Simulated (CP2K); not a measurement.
# HF/STO-3G run of IF (SMILES FI)

Aim: the vertical singlet–triplet gap of IF at HF/STO-3G, from 2 runs. 

The calculation is run with CP2K 2026.2.

8 further runs of the same task are left out: 4 that didn't finish, 4 set aside as unsound or not needed.

### 1 The molecule

The species is IF (2 atoms), meant as a singlet with charge 0. SMILES: `FI`. The bond length is the measured one.

Bond lengths: F1–I2 1.910 Å.

### 2 A single-point energy at HF/STO-3G

The input, calc.inp:

```
&force_eval
  method QS
  &dft
    basis_set_file_name ./sto_3g.basis
    potential_file_name POTENTIAL
    &qs
      method GAPW
      eps_default 1.0E-10
    &end qs
    &mgrid
      cutoff 280
      rel_cutoff 50
      ngrids 4
    &end mgrid
    &poisson
      periodic NONE
      poisson_solver MULTIPOLE
    &end poisson
    &scf
      scf_guess ATOMIC
      eps_scf 1.0E-06
      max_scf 30
      &ot
        minimizer DIIS
        preconditioner FULL_ALL
      &end ot
      &outer_scf
        eps_scf 1.0E-06
        max_scf 5
      &end outer_scf
    &end scf
    &xc
      &xc_functional NONE
      &end xc_functional
      &hf
        fraction 1
        &screening
          eps_schwarz 1.0E-10
        &end screening
        &memory
          max_memory 1050
        &end memory
      &end hf
    &end xc
    &print
      &moments
        periodic F
        reference COM
        max_moment 1
      &end moments
      &mo_cubes
        nlumo 3
        nhomo -1
        write_cube F
      &end mo_cubes
      &lowdin ON
      &end lowdin
      &hirshfeld OFF
      &end hirshfeld
      &mo_molden ON
        ndigits 8
        nlumo 3
      &end mo_molden
    &end print
  &end dft
  &subsys
    &cell
      abc 7 7 8.9
      periodic NONE
    &end cell
    &coord
      SCALED T
      F    0.50000000   0.50000000   0.39271017
      I    0.50000000   0.50000000   0.60728983
    &end coord
    &kind F
      basis_set STO-3G
      potential ALL
      lebedev_grid 194
      radial_grid 100
    &end kind
    &kind I
      basis_set STO-3G
      potential ALL
      lebedev_grid 194
      radial_grid 100
    &end kind
  &end subsys
&end force_eval

&global
  project_name calc
  run_type ENERGY
  print_level MEDIUM
&end global
```

Started as:

```
$ OMP_NUM_THREADS=1 cp2k.psmp -i calc.inp > calc.out 2>&1
```

The program printed, shortened:

```text
CP2K| version string:                                       CP2K version 2026.2
[...]
 GLOBAL| Method name                                                        CP2K
[...]
 GLOBAL| Run type                                                         ENERGY
[...]
 DFT| Spin restricted Kohn-Sham (RKS) calculation                            RKS
 DFT| Multiplicity                                                             1
[...]
 DFT| Charge                                                                   0
[...]
 QS| Method:                                                                GAPW
[...]
 QS| Density cutoff [a.u.]:                                                140.0
[...]
 QS| Relative density cutoff [a.u.]:                                        25.0
[...]
                             - Atoms:                                          2
[...]
                             - Spherical basis functions:                     32
[...]
 Number of electrons:                                                         62
[...]
     1 OT DIIS     0.15E+00    1.4     1.45520769     -6735.4715883439 -6.74E+03
[...]
    10 OT DIIS     0.15E+00    0.1     0.00000012     -6948.6650734117 -1.23E-08
  *** SCF run converged in    10 steps ***
[...]
  Overlap energy of the core charge distribution:               0.00000000495176
  Self energy of the core charge distribution:              -1689.37192987044591
  Core Hamiltonian energy:                                  -5955.94481142306358
  Hartree energy:                                             244.19594501998677
  Exchange-correlation energy:                                  0.00000000000000
  Hartree-Fock Exchange energy:                              -184.60899894268471
[...]
                     Mulliken Population Analysis
 #  Atom  Element  Kind  Atomic population                           Net charge
       1     F        1          9.173450                             -0.173450
       2     I        2         52.826550                              0.173450
 # Total charge                             62.000000                 -0.000000
[...]
  Dipole moment [Debye]
    X= -0.1881939E-06 Y= -0.1800084E-06 Z=  0.5139634E-01  Total=      0.0513963
[...]
 HOMO - LUMO gap [eV] :   14.565235
 ENERGY| Total FORCE_EVAL ( QS ) energy [hartree]          -6948.665073411707453
[...]
```

It took 7.2 s on 1 thread of Arm Neoverse V1, shared host; peak memory 0.3 GiB.

### 3 The triplet at the same level

The input, calc.inp:

```
&global
  project calc
  run_type ENERGY
  print_level MEDIUM
&end

&force_eval
  method QS
  &dft
    basis_set_file_name ./sto_3g.basis
    potential_file_name POTENTIAL
    charge 0
    multiplicity 3
    uks T
    &qs
      method GAPW
      eps_default 1.0E-10
    &end
    &mgrid
      cutoff 280
      rel_cutoff 50
      ngrids 4
    &end
    &poisson
      periodic NONE
      poisson_solver MULTIPOLE
    &end
    &scf
      scf_guess ATOMIC
      eps_scf 1.0E-07
      max_scf 80
      added_mos 5
      &diagonalization
        algorithm STANDARD
      &end
      &mixing
        method DIRECT_P_MIXING
        alpha 0.4
      &end
    &end
    # exchange and correlation
    &xc
      &xc_functional NONE
      &end
      # exact exchange
      &hf
        fraction 1
        &screening
          eps_schwarz 1.0E-10
          screen_on_initial_p F
        &end
        &interaction_potential
          potential_type COULOMB
        &end
        &memory
          max_memory 1050
        &end
      &end
    &end
    &print
      &moments
        periodic F
        reference COM
        max_moment 1
      &end
      &mo ON
        energies T
        occupation_numbers T
        ndigits 6
        &each
          qs_scf 0
        &end
        add_last NUMERIC
      &end
      &lowdin ON
      &end
      &hirshfeld OFF
      &end
    &end
  &end
  # structure
  &subsys
    # box in angstrom
    &cell
      abc [angstrom] 7 7 8.9
      periodic NONE
    &end
    &coord
      F      0.000000     0.000000     0.000000
      I      0.000000     0.000000     1.909759
    &end
    &topology
      &center_coordinates
      &end
    &end
    &kind F
      basis_set STO-3G
      potential ALL
      lebedev_grid 194
      radial_grid 100
    &end
    &kind I
      basis_set STO-3G
      potential ALL
      lebedev_grid 194
      radial_grid 100
    &end
  &end
&end
```

Started as:

```
$ OMP_NUM_THREADS=1 cp2k.psmp -i calc.inp -o calc.out
```

The program printed, shortened:

```text
CP2K| version string:                                       CP2K version 2026.2
[...]
 GLOBAL| Method name                                                        CP2K
[...]
 GLOBAL| Run type                                                         ENERGY
[...]
 DFT| Spin unrestricted (spin-polarized) Kohn-Sham calculation               UKS
 DFT| Multiplicity                                                             3
[...]
 DFT| Charge                                                                   0
[...]
 QS| Method:                                                                GAPW
[...]
 QS| Density cutoff [a.u.]:                                                140.0
[...]
 QS| Relative density cutoff [a.u.]:                                        25.0
[...]
                             - Atoms:                                          2
[...]
                             - Spherical basis functions:                     32
[...]
 Number of electrons:                                                         32
[...]
     1 P_Mix/Diag. 0.40E+00    1.4     0.55286605     -6948.6888922866 -6.95E+03
[...]
    19 DIIS/Diag.  0.20E-07    0.2     0.00000003     -6948.5231063578  3.64E-12
  *** SCF run converged in    19 steps ***
[...]
  Overlap energy of the core charge distribution:               0.00000000495176
  Self energy of the core charge distribution:              -1689.37192987044591
  Core Hamiltonian energy:                                  -5955.70167177185249
  Hartree energy:                                             243.99191889773070
  Exchange-correlation energy:                                  0.00000000000000
  Hartree-Fock Exchange energy:                              -184.61804852696145
[...]
  Ideal and single determinant S**2 :                    2.000000       2.000000
[...]
                     Mulliken Population Analysis
 #  Atom  Element  Kind  Atomic population (alpha,beta) Net charge  Spin moment
       1     F        1         5.000000     4.102775    -0.102775     0.897225
       2     I        2        27.000000    25.897225     0.102775     1.102775
 # Total charge and spin       32.000000    30.000000     0.000000     2.000000
[...]
  Dipole moment [Debye]
    X=  0.3077092E-09 Y=  0.3124486E-09 Z= -0.1879743E-01  Total=      0.0187974
 ENERGY| Total FORCE_EVAL ( QS ) energy [hartree]          -6948.523106357762117
[...]
```

Wall time 5.4 s (1 thread of Arm Neoverse V1, shared host); peak memory 0.31 GiB.

### 4 Summary of results

At HF/STO-3G:

| quantity | value |
| --- | --- |
| singlet: total energy | -6948.66507 Eh |
| singlet: dipole moment | 0.05 D |
| singlet: HOMO energy | -7.85 eV |
| singlet: LUMO energy | 6.71 eV |
| singlet: HOMO–LUMO gap | 14.57 eV |
| triplet: total energy | -6948.52311 Eh |
| triplet: dipole moment | 0.02 D |
| triplet: HOMO energy (highest over α and β) | -4.61 eV |
| triplet: LUMO energy (lowest over α and β) | 2.19 eV |
| triplet: ⟨S²⟩ | 2.000 |
| vertical energy of the triplet above the singlet | 3.863 eV |

At this shape the triplet lies 3.86 eV (373 kJ/mol) above the singlet. In a minimal basis such a difference can be off by several eV, whatever the method. Relativity is left out (singlet) although the molecule holds a heavy atom. Relativity is left out (triplet) although the molecule holds a heavy atom.
